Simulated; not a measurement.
# WSe: energy against volume

Aim, for WSe: follow energy and moments against volume.

Program: an electronic-structure code. Level of theory: DFT PBEsol, scalar-relativistic, plane waves, PAW. These are calculated values, not measurements.

2 further runs of the same task are left out: 2 set aside as unsound or not needed. Runs told in other sessions of the task aren't counted.

### 1 The structure to begin with

Symmetry: F-43m, No. 216, cubic system. The conventional cell has a = 5.585 Å, b = 5.585 Å, c = 5.585 Å, α = 90.00°, β = 90.00°, γ = 90.00°. W (site symmetry -43m) is surrounded by 4 Se at 2.42 Å. Se (site symmetry -43m) has 4 W at 2.42 Å in its first shell of neighbours.

As a file:

```
CELL_PARAMETERS angstrom
0.00000 2.79233 2.79233
2.79233 0.00000 2.79233
2.79233 2.79233 0.00000
ATOMIC_POSITIONS crystal
W 0.00000 0.00000 0.00000
Se 0.25000 0.25000 0.25000
```

This cell was relaxed beforehand with the same method: volume 21.77 Å³/atom, gap on the mesh none (metal).

The structure is invented: a known structure type filled with these elements, not a reported compound.

### 2 V/V0 = 1.06, start: large parallel starting moments

Input file input.yaml:

```yaml
crystal:
  lattice:
    - [0.0, 2.8470999367, 2.8470999367]
    - [2.8470999367, 0.0, 2.8470999367]
    - [2.8470999367, 2.8470999367, 0.0]
  atoms:
    - { symbol: W, position: [0.0, 0.0, 0.0], spin: 2.5 }
    - { symbol: Se, position: [0.25, 0.25, 0.25] }
basis:
  ecutwfc: 420
kpoints:
  mp_grid: { grid: [14, 14, 14] }
hamiltonian:
  xc: pbesol
scf:
  occupations: { method: gaussian, width: 0.1 }
  lower_state_search: "off"
output:
  forces: true
  stress: true
  eigenvalues: true
  populations: true
magnetization:
  spin_polarized: true
```

Started as:

```bash
$ dft run input.yaml --threads 1 --pin off --max-ram 2560MiB --backend cpu --events-out ev --progress --plain --runs-dir out
```

Standard output:

```text
Warning: RAYON_NUM_THREADS=1 ignored (pool sized by the plan → 1); use --threads N
Engine: dft, x86_64-unknown-linux-gnu
Pseudopotentials: kind: paw
Pseudopotential: W, paw, valence charge 14, recommended cutoff 420 eV (normal), W.paw
Pseudopotential: Se, paw, valence charge 16, recommended cutoff 420 eV (normal), Se.paw
Functional definition: PBEsol
  exchange = pbesol_x
  correlation = pbesol_c
Crystal: 2 atoms, lattice volume = 46.157 Å³
Basis set: ecut = 420 eV, 893 PW (Γ), exchange–correlation on 54×54×54 points (8 copies of the dense FFT grid, shifted against one another)
Bands: 21, of which v1, the nominal top of the filled ones, is band 15 counted from 1 (14 counted from 0)
Symmetry: 24 space group operations
Space group: F-43m (ITA 216), of the structure as read, at distance tolerance 3.6e-5 Å
Magnetic group: BNS 216.74 (UNI 1576), of the structure as read, at distance tolerance 3.6e-5 Å
k-points: 104 of 2744 (time reversal used)
Non-local potential: W, projectors of the file, l = 0: 3, l = 1: 2, l = 2: 2, l = 3: 1
Non-local potential: Se, projectors of the file, l = 0: 2, l = 1: 2, l = 2: 3, l = 3: 1
PAW form: soft (Blöchl's): semilocal exchange-correlation on the pseudo side does not see the compensation charge
PAW frozen core: W, regenerated for the run's functional, and the local potential with it (the file was generated under x = pbe(κ = 0.804, μ = 0.2195149727645171), c = pbe(β = 0.06672455060314922))
PAW frozen core: Se, regenerated for the run's functional, and the local potential with it (the file was generated under x = pbe(κ = 0.804, μ = 0.2195149727645171), c = pbe(β = 0.06672455060314922))
PAW one-centre angular grid: W, 590 points (default); XC on 64 Gauss nodes
PAW one-centre angular grid: Se, 590 points (default); XC on 64 Gauss nodes
Initial density: superposition of atomic densities (chi_scale 0.1, normalization cell)
Starting moments: Σ|m| = 2.5 μB on 1 of 2 sites
Initial wavefunctions: pseudopotential atomic-orbital guess
Functional: x = pbesol(κ = 0.804, μ = 0.12345679012345678), c = pbesol(β = 0.046)
iter 1 solved again at ethr=1.09e-3 eV; its pass at ethr=3.10e-3 eV (dr2=3.26e-1 eV) is discarded
SCF iter   1: F=—  HF=-15678.398776 eV  |F-HF|=—  |Δ(HF+E_count)|=         —  Δρ=5.27e-2 (↑5.26e-2 ↓5.27e-2)  dr2=3.28e-1  dr2_m=1.06e0  M=1.430 μB ∫|m|=1.503 μB  β_m=0.30  ethr=1.09e-3  ⟨swp⟩=1.0  Hψ=26153  notcnv=0
preconditioner: auto → Kerker (q_TF=auto, 2.539 Å⁻¹)  [metal: Δε(μ)=0.012 eV  Ē_g=9.564 eV  σ=0.100 eV  W_gap=0.07  n_scr=14 (ndim 8)  ℏωp=18.9 eV  f_vac=0.001  D(μ)=2.11/eV (n_scr^D=14)]
spin=Collinear: Kerker preconditioning applied to the charge; magnetization (m = ρ↑ − ρ↓) channel mixes plain (no charge-response kernel on spin).
SCF iter   2: F=—  HF=-15678.529914 eV  |F-HF|=—  |Δ(HF+E_count)|=   1.31e-1  Δρ=3.85e-2 (↑3.84e-2 ↓3.85e-2)  dr2=2.07e-1  dr2_m=5.57e-1  M=1.391 μB ∫|m|=1.460 μB  β_m=0.30  ethr=1.09e-3  ⟨swp⟩=2.0  Hψ=5370  notcnv=0
SCF iter   3: F=—  HF=-15678.563038 eV  |F-HF|=—  |Δ(HF+E_count)|=   3.31e-2  Δρ=2.66e-2 (↑2.60e-2 ↓2.66e-2)  dr2=6.23e-3  dr2_m=2.90e-1  M=1.361 μB ∫|m|=1.427 μB  β_m=0.30  ethr=6.90e-4  ⟨swp⟩=2.7  Hψ=6654  notcnv=0
SCF iter   4: F=—  HF=-15678.607470 eV  |F-HF|=—  |Δ(HF+E_count)|=   4.44e-2  Δρ=1.93e-2 (↑1.91e-2 ↓1.93e-2)  dr2=4.15e-3  dr2_m=1.54e-1  M=1.335 μB ∫|m|=1.399 μB  β_m=0.30  ethr=2.08e-5  ⟨swp⟩=2.2  Hψ=6003  notcnv=0
SCF iter   5: F=—  HF=-15678.631938 eV  |F-HF|=—  |Δ(HF+E_count)|=   2.45e-2  Δρ=1.42e-2 (↑1.42e-2 ↓1.38e-2)  dr2=2.96e-4  dr2_m=8.24e-2  M=1.315 μB ∫|m|=1.377 μB  β_m=0.30  ethr=1.38e-5  ⟨swp⟩=2.1  Hψ=6369  notcnv=0
SCF iter   6: F=—  HF=-15678.644770 eV  |F-HF|=—  |Δ(HF+E_count)|=   1.28e-2  Δρ=1.03e-2 (↑1.03e-2 ↓1.01e-2)  dr2=1.03e-4  dr2_m=4.41e-2  M=1.299 μB ∫|m|=1.359 μB  β_m=0.30  ethr=9.86e-7  ⟨swp⟩=2.3  Hψ=7290  notcnv=0
SCF iter   7: F=—  HF=-15678.651954 eV  |F-HF|=—  |Δ(HF+E_count)|=   7.18e-3  Δρ=7.54e-3 (↑7.42e-3 ↓7.54e-3)  dr2=3.19e-5  dr2_m=2.37e-2  M=1.285 μB ∫|m|=1.345 μB  β_m=0.30  ethr=3.42e-7  ⟨swp⟩=2.1  Hψ=7591  notcnv=0
Mixer restart at iter 7: flushing history
spin-set hold released at iteration 7 (site moments contracting): the magnetisation degrees of freedom join the quasi-Newton model from the next iteration; the mixer history was flushed
SCF iter   8: F=—  HF=-15678.655818 eV  |F-HF|=—  |Δ(HF+E_count)|=   3.86e-3  Δρ=5.53e-3 (↑5.49e-3 ↓5.53e-3)  dr2=1.15e-5  dr2_m=1.28e-2  M=1.275 μB ∫|m|=1.333 μB  β_m=0.65  ethr=1.06e-7  ⟨swp⟩=2.1  Hψ=7533  notcnv=0
SCF iter   9: F=—  HF=-15678.660800 eV  |F-HF|=—  |Δ(HF+E_count)|=   4.98e-3  Δρ=3.78e-4 (↑3.60e-4 ↓3.78e-4)  dr2=2.33e-6  dr2_m=5.64e-5  M=1.238 μB ∫|m|=1.291 μB  β_m=0.82  ethr=3.82e-8  ⟨swp⟩=3.0  Hψ=9437  notcnv=0  defer=1
SCF iter  10: F=—  HF=-15678.660888 eV  |F-HF|=—  |Δ(HF+E_count)|=   8.78e-5  Δρ=2.06e-4 (↑2.06e-4 ↓2.06e-4)  dr2=6.23e-7  dr2_m=1.77e-5  M=1.230 μB ∫|m|=1.281 μB  β_m=0.91  ethr=7.76e-9  ⟨swp⟩=2.1  Hψ=7612  notcnv=0  defer=1
SCF iter  11: F=—  HF=-15678.660930 eV  |F-HF|=—  |Δ(HF+E_count)|=   4.18e-5  Δρ=7.97e-5 (↑6.97e-5 ↓7.97e-5)  dr2=7.92e-7  dr2_m=2.24e-6  M=1.220 μB ∫|m|=1.270 μB  β_m=0.86  ethr=2.08e-9  ⟨swp⟩=3.2  Hψ=8831  notcnv=0  defer=1
SCF iter  12: F=—  HF=-15678.660933 eV  |F-HF|=—  |Δ(HF+E_count)|=   3.01e-6  Δρ=4.04e-5 (↑4.04e-5 ↓3.86e-5)  dr2=1.18e-7  dr2_m=6.47e-7  M=1.217 μB ∫|m|=1.267 μB  β_m=0.93  ethr=2.08e-9  ⟨swp⟩=2.0  Hψ=7431  notcnv=0  defer=1
iter 13 did not close the SCF: its close was put off for a magnetic moment that had not settled (scf_convergence_deferred on its scf_iter line)
SCF iter  13: F=-15678.660934 eV  HF=-15678.660934 eV  |F-HF|=2.67e-9  |Δ(HF+E_count)|=   1.58e-6  Δρ=4.99e-6 (↑4.90e-6 ↓4.99e-6)  dr2=3.20e-8  dr2_m=5.89e-9  M=1.215 μB ∫|m|=1.264 μB  β_m=0.94  ethr=3.33e-10  ⟨swp⟩=6.7  Hψ=20057  notcnv=0
SCF iter  14: F=-15678.660934 eV  HF=-15678.660934 eV  |F-HF|=8.77e-10  |Δ(HF+E_count)|=   9.94e-9  Δρ=1.77e-6 (↑1.51e-6 ↓1.77e-6)  dr2=8.13e-9  dr2_m=2.83e-10  M=1.214 μB ∫|m|=1.264 μB  ethr=1.07e-10  ⟨swp⟩=2.0  Hψ=13475  notcnv=0
SCF 1 converged in 14 iterations: F = -15678.660934 eV  dr2 = 8.13e-9
SCF converged after 14 iterations
Magnetization: 1.2145 μB (15.6072 up, 14.3928 down)
Absolute magnetization: 1.2616 μB (∫|ρ↑−ρ↓|, with the PAW one-centre terms)
Spin contamination: 0.0078 ħ² per cell (⟨S²⟩ above its minimum at these occupations)
Per-site moments (μB) at R_I (Å): [(0.7528021731210665, 1.0170851098217977), (-0.004903139574572275, 1.0170851098217977)]
Free energy (F): -15678.660934 eV
Harris-Foulkes:  -15678.660934 eV  (|F-HF|=8.77e-10)
Internal energy: -15678.648495 eV  (E = F + TS)
E sigma→0 (E₀):  -15678.654715 eV
Entropy (-TS):   -0.012439 eV (-6.220 meV/atom)
Fermi energy:    12.084651 eV
--- Per-component energies (eV) ---
  E_band       = -567.367765
  E_kinetic    = 568.901216
  E_local      = -3529.325926  (includes V_loc(G=0)·N_el)
  E_nonlocal   = -584.466556
  E_hartree    = 1612.313792
  E_xc         = -366.025348
  E_vxc        = -333.620674  (∫ρ·V_xc dr)
  E_paw        = -10306.696015  (= ΣΔE_a)
  E_vpaw       = 86.516703  (= ΣTr[D̂ρ^β])
  E_aug_tail   = -0.000653  (compensation charges beyond the density's cutoff)
  E_ewald      = -3074.579248
  E_core_change = 1.230243  (= ΣΔE_core)
  E_smearing   = -0.012439  (= −TS)
  E_closure    = -0.000000  (closes the sum)
  Σ components = -15678.660934   (vs F -15678.660934, Δ=0.00e0)
--- Forces (eV/Å), atoms counted from 1 ---
  atom   1  W     -0.00000000     0.00000000     0.00000000
  atom   2  Se    -0.00000000     0.00000000    -0.00000000
  max |Σ_I F_I| component: 8.79e-17 eV/Å
--- Stress (GPa, compression-positive) ---
       -5.419596      -0.000000       0.000000
       -0.000000      -5.419596      -0.000000
        0.000000      -0.000000      -5.419596
  P = ⅓ Tr σ = -5.4196 GPa (-54.196 kbar)
--- Band table (eV; the first three rows and the last of 208) ---
  k-point 0 ↑: bands = ["-62.0384", "-36.8686", "-36.8686", "-36.8686", "-36.8551", "-36.8551", "-26.3997", "-26.3997", "-26.3997", "-3.1767", "6.8154", "6.8154", "6.8154", "11.1936", "11.1936", "12.2806", "16.4788", "16.4788", "16.4788", "18.9919", "18.9919"]
  k-point 1 ↑: bands = ["-62.0384", "-36.8685", "-36.8685", "-36.8684", "-36.8551", "-36.8551", "-26.4019", "-26.4000", "-26.4000", "-3.1411", "6.7201", "6.8378", "6.8378", "11.1714", "11.1714", "12.4876", "16.2139", "16.4485", "16.4485", "18.7171", "19.0342"]
  k-point 2 ↑: bands = ["-62.0383", "-36.8685", "-36.8685", "-36.8681", "-36.8551", "-36.8551", "-26.4082", "-26.4010", "-26.4010", "-3.0402", "6.4876", "6.8990", "6.8990", "11.1266", "11.1266", "13.0268", "15.4835", "16.2972", "16.2972", "18.2383", "19.2079"]
  k-point 103 ↓: bands = ["-61.6167", "-36.8702", "-36.8700", "-36.8683", "-36.8593", "-36.8591", "-25.8732", "-25.8560", "-25.8500", "-2.1086", "6.3108", "6.8691", "8.0289", "10.5050", "11.7437", "12.8185", "13.5500", "14.7713", "19.2379", "19.2511", "20.1666"]
--- Löwdin populations: 2 sites ---
  site symbol       q [e]    m [muB]
     0      W     13.8238     1.2183
     1     Se     15.9569    -0.0393
  spilling = 0.007309 (of n_electrons = 30.000000)
```

Run time: 15 s. Hardware: 1 thread of Intel Xeon 6975P-C (Granite Rapids), shared host; peak memory 0.52 GiB.

This run gives -7839.3274 eV/atom at zero smearing, pressure -5.42 GPa and no gap on the mesh. Site moments in spheres: W +0.75 μB; cell moment 1.21 μB.

### 3 V/V0 = 1.12, start: large parallel starting moments

Edit input.yaml of step 2 so:

```diff
@@ -2,5 +2,5 @@
   lattice:
-    - [0.0, 2.8470999367, 2.8470999367]
-    - [2.8470999367, 0.0, 2.8470999367]
-    - [2.8470999367, 2.8470999367, 0.0]
+    - [0.0, 2.8998359581, 2.8998359581]
+    - [2.8998359581, 0.0, 2.8998359581]
+    - [2.8998359581, 2.8998359581, 0.0]
   atoms:
```

Started as:

```bash
$ dft run input.yaml --threads 1 --pin off --max-ram 2560MiB --backend cpu --events-out ev --progress --plain --runs-dir out
```

Standard output:

```text
Warning: RAYON_NUM_THREADS=1 ignored (pool sized by the plan → 1); use --threads N
[... 7 set-up lines as earlier in the session ...]
Crystal: 2 atoms, lattice volume = 48.770 Å³
Basis set: ecut = 420 eV, 941 PW (Γ), exchange–correlation on 60×60×60 points (8 copies of the dense FFT grid, shifted against one another)
Bands: 21, of which v1, the nominal top of the filled ones, is band 15 counted from 1 (14 counted from 0)
[... 1 set-up line as earlier in the session ...]
Space group: F-43m (ITA 216), of the structure as read, at distance tolerance 3.7e-5 Å
Magnetic group: BNS 216.74 (UNI 1576), of the structure as read, at distance tolerance 3.7e-5 Å
k-points: 104 of 2744 (time reversal used)
[... 8 set-up lines as earlier in the session ...]
Starting moments: Σ|m| = 2.5 μB on 1 of 2 sites
[... 2 set-up lines as earlier in the session ...]
iter 1 solved again at ethr=9.92e-4 eV; its pass at ethr=3.10e-3 eV (dr2=2.98e-1 eV) is discarded
SCF iter   1: F=—  HF=-15678.264375 eV  |F-HF|=—  |Δ(HF+E_count)|=         —  Δρ=5.10e-2 (↑5.10e-2 ↓5.02e-2)  dr2=2.99e-1  dr2_m=1.04e0  M=1.474 μB ∫|m|=1.555 μB  β_m=0.30  ethr=9.92e-4  ⟨swp⟩=1.0  Hψ=26615  notcnv=0
preconditioner: auto → Kerker (q_TF=auto, 2.516 Å⁻¹)  [metal: Δε(μ)=0.014 eV  Ē_g=9.202 eV  σ=0.100 eV  W_gap=0.08  n_scr=14 (ndim 8)  ℏωp=18.4 eV  f_vac=0.004  D(μ)=2.14/eV (n_scr^D=14)]
spin=Collinear: Kerker preconditioning applied to the charge; magnetization (m = ρ↑ − ρ↓) channel mixes plain (no charge-response kernel on spin).
SCF iter   2: F=—  HF=-15678.395585 eV  |F-HF|=—  |Δ(HF+E_count)|=   1.31e-1  Δρ=3.71e-2 (↑3.71e-2 ↓3.65e-2)  dr2=1.88e-1  dr2_m=5.42e-1  M=1.442 μB ∫|m|=1.521 μB  β_m=0.30  ethr=9.92e-4  ⟨swp⟩=2.0  Hψ=5150  notcnv=0
SCF iter   3: F=—  HF=-15678.435140 eV  |F-HF|=—  |Δ(HF+E_count)|=   3.96e-2  Δρ=2.56e-2 (↑2.45e-2 ↓2.56e-2)  dr2=5.91e-3  dr2_m=2.79e-1  M=1.419 μB ∫|m|=1.495 μB  β_m=0.30  ethr=6.27e-4  ⟨swp⟩=2.7  Hψ=6812  notcnv=0
SCF iter   4: F=—  HF=-15678.478113 eV  |F-HF|=—  |Δ(HF+E_count)|=   4.30e-2  Δρ=1.85e-2 (↑1.80e-2 ↓1.85e-2)  dr2=3.69e-3  dr2_m=1.48e-1  M=1.397 μB ∫|m|=1.472 μB  β_m=0.30  ethr=1.97e-5  ⟨swp⟩=2.4  Hψ=6625  notcnv=0
SCF iter   5: F=—  HF=-15678.501849 eV  |F-HF|=—  |Δ(HF+E_count)|=   2.37e-2  Δρ=1.35e-2 (↑1.35e-2 ↓1.31e-2)  dr2=5.58e-4  dr2_m=7.91e-2  M=1.380 μB ∫|m|=1.454 μB  β_m=0.30  ethr=1.23e-5  ⟨swp⟩=2.0  Hψ=5751  notcnv=0
SCF iter   6: F=—  HF=-15678.514405 eV  |F-HF|=—  |Δ(HF+E_count)|=   1.26e-2  Δρ=9.90e-3 (↑9.90e-3 ↓9.56e-3)  dr2=1.03e-4  dr2_m=4.23e-2  M=1.366 μB ∫|m|=1.438 μB  β_m=0.30  ethr=1.86e-6  ⟨swp⟩=2.0  Hψ=6317  notcnv=0
SCF iter   7: F=—  HF=-15678.521358 eV  |F-HF|=—  |Δ(HF+E_count)|=   6.95e-3  Δρ=7.13e-3 (↑7.13e-3 ↓7.09e-3)  dr2=3.60e-5  dr2_m=2.26e-2  M=1.355 μB ∫|m|=1.426 μB  β_m=0.30  ethr=3.45e-7  ⟨swp⟩=2.0  Hψ=7609  notcnv=0
Mixer restart at iter 7: flushing history
spin-set hold released at iteration 7 (site moments contracting): the magnetisation degrees of freedom join the quasi-Newton model from the next iteration; the mixer history was flushed
SCF iter   8: F=—  HF=-15678.525172 eV  |F-HF|=—  |Δ(HF+E_count)|=   3.81e-3  Δρ=5.25e-3 (↑5.25e-3 ↓5.19e-3)  dr2=2.10e-5  dr2_m=1.22e-2  M=1.346 μB ∫|m|=1.416 μB  β_m=0.65  ethr=1.20e-7  ⟨swp⟩=2.0  Hψ=7543  notcnv=0
SCF iter   9: F=—  HF=-15678.530062 eV  |F-HF|=—  |Δ(HF+E_count)|=   4.89e-3  Δρ=2.83e-4 (↑2.83e-4 ↓2.81e-4)  dr2=2.28e-6  dr2_m=3.51e-5  M=1.320 μB ∫|m|=1.385 μB  β_m=0.82  ethr=7.00e-8  ⟨swp⟩=3.0  Hψ=9428  notcnv=0
SCF iter  10: F=—  HF=-15678.530119 eV  |F-HF|=—  |Δ(HF+E_count)|=   5.69e-5  Δρ=1.22e-4 (↑1.22e-4 ↓1.20e-4)  dr2=8.40e-7  dr2_m=6.42e-6  M=1.316 μB ∫|m|=1.380 μB  β_m=0.91  ethr=7.59e-9  ⟨swp⟩=2.1  Hψ=7640  notcnv=0
SCF iter  11: F=—  HF=-15678.530132 eV  |F-HF|=—  |Δ(HF+E_count)|=   1.32e-5  Δρ=2.08e-5 (↑1.18e-5 ↓2.08e-5)  dr2=1.86e-7  dr2_m=1.02e-7  M=1.314 μB ∫|m|=1.376 μB  β_m=0.84  ethr=2.80e-9  ⟨swp⟩=2.4  Hψ=7616  notcnv=0
iter 12 did not close the SCF: its close was put off for a magnetic moment that had not settled (scf_convergence_deferred on its scf_iter line)
SCF iter  12: F=-15678.530133 eV  HF=-15678.530133 eV  |F-HF|=3.74e-8  |Δ(HF+E_count)|=   1.14e-8  Δρ=1.03e-5 (↑8.50e-6 ↓1.03e-5)  dr2=5.46e-8  dr2_m=3.26e-8  M=1.313 μB ∫|m|=1.376 μB  β_m=0.92  ethr=3.33e-10  ⟨swp⟩=5.6  Hψ=18741  notcnv=0
iter 13 did not close the SCF: its close was put off for a magnetic moment that had not settled (scf_convergence_deferred on its scf_iter line)
SCF iter  13: F=-15678.530133 eV  HF=-15678.530133 eV  |F-HF|=2.61e-9  |Δ(HF+E_count)|=   8.05e-8  Δρ=3.04e-6 (↑1.84e-6 ↓3.04e-6)  dr2=1.02e-8  dr2_m=1.62e-9  M=1.313 μB ∫|m|=1.376 μB  β_m=0.96  ethr=1.82e-10  ⟨swp⟩=2.0  Hψ=15574  notcnv=0
SCF iter  14: F=-15678.530133 eV  HF=-15678.530133 eV  |F-HF|=3.98e-10  |Δ(HF+E_count)|=   6.46e-9  Δρ=5.87e-7 (↑5.36e-7 ↓5.87e-7)  dr2=8.93e-10  dr2_m=2.71e-11  M=1.313 μB ∫|m|=1.375 μB  ethr=3.40e-11  ⟨swp⟩=2.0  Hψ=13016  notcnv=0
SCF 1 converged in 14 iterations: F = -15678.530133 eV  dr2 = 8.93e-10
SCF converged after 14 iterations
Magnetization: 1.3131 μB (15.6566 up, 14.3434 down)
Absolute magnetization: 1.3722 μB (∫|ρ↑−ρ↓|, with the PAW one-centre terms)
Spin contamination: 0.0088 ħ² per cell (⟨S²⟩ above its minimum at these occupations)
Per-site moments (μB) at R_I (Å): [(0.8364706066169536, 1.0359242876904025), (-0.011489112844507213, 1.0359242876904025)]
Free energy (F): -15678.530133 eV
Harris-Foulkes:  -15678.530133 eV  (|F-HF|=3.98e-10)
Internal energy: -15678.518997 eV  (E = F + TS)
E sigma→0 (E₀):  -15678.524565 eV
Entropy (-TS):   -0.011135 eV (-5.568 meV/atom)
Fermi energy:    11.259862 eV
--- Per-component energies (eV) ---
  E_band       = -591.706739
  E_kinetic    = 566.306428
  E_local      = -3614.849397  (includes V_loc(G=0)·N_el)
  E_nonlocal   = -584.529648
  E_hartree    = 1643.517753
  E_xc         = -364.857526
  E_vxc        = -332.097118  (∫ρ·V_xc dr)
  E_paw        = -10306.670833  (= ΣΔE_a)
  E_vpaw       = 86.429148  (= ΣTr[D̂ρ^β])
  E_aug_tail   = -0.000648  (compensation charges beyond the density's cutoff)
  E_ewald      = -3018.665369
  E_core_change = 1.230243  (= ΣΔE_core)
  E_smearing   = -0.011135  (= −TS)
  E_closure    = -0.000000  (closes the sum)
  Σ components = -15678.530133   (vs F -15678.530133, Δ=0.00e0)
--- Forces (eV/Å), atoms counted from 1 ---
  atom   1  W     -0.00000000     0.00000000     0.00000000
  atom   2  Se    -0.00000000     0.00000000     0.00000000
  max |Σ_I F_I| component: 1.34e-16 eV/Å
--- Stress (GPa, compression-positive) ---
      -10.371319       0.000000       0.000000
       -0.000000     -10.371319      -0.000000
        0.000000      -0.000000     -10.371319
  P = ⅓ Tr σ = -10.3713 GPa (-103.713 kbar)
--- Band table (eV; the first three rows and the last of 208) ---
  k-point 0 ↑: bands = ["-62.9998", "-37.6945", "-37.6945", "-37.6945", "-37.6835", "-37.6835", "-27.3413", "-27.3413", "-27.3413", "-3.7773", "6.1628", "6.1628", "6.1628", "10.3446", "10.3446", "11.2279", "15.2971", "15.2971", "15.2971", "17.8300", "17.8300"]
  k-point 1 ↑: bands = ["-62.9998", "-37.6944", "-37.6944", "-37.6944", "-37.6835", "-37.6835", "-27.3430", "-27.3416", "-27.3416", "-3.7457", "6.0684", "6.1831", "6.1831", "10.3254", "10.3254", "11.4264", "15.0447", "15.2556", "15.2556", "17.5873", "17.8861"]
  k-point 2 ↑: bands = ["-62.9997", "-37.6944", "-37.6944", "-37.6941", "-37.6835", "-37.6835", "-27.3477", "-27.3423", "-27.3423", "-3.6560", "5.8386", "6.2386", "6.2386", "10.2870", "10.2870", "11.9431", "14.3519", "15.0905", "15.0905", "17.1704", "18.0811"]
  k-point 103 ↓: bands = ["-62.5433", "-37.6981", "-37.6979", "-37.6967", "-37.6892", "-37.6890", "-26.7573", "-26.7445", "-26.7399", "-2.8375", "5.6569", "6.2070", "7.2590", "9.8329", "10.9540", "11.9770", "12.6162", "13.7555", "17.9203", "18.0699", "18.9987"]
--- Löwdin populations: 2 sites ---
  site symbol       q [e]    m [muB]
     0      W     13.7735     1.3229
     1     Se     16.0084    -0.0469
  spilling = 0.007268 (of n_electrons = 30.000000)
```

It took 15 s on 1 thread of Intel Xeon 6975P-C (Granite Rapids), shared host; peak memory 0.53 GiB.

This run gives -7839.2623 eV/atom at zero smearing, pressure -10.37 GPa and no gap on the mesh. Site moments in spheres: W +0.84 μB; cell moment 1.31 μB.

(Part 1 of 3 ends here.)
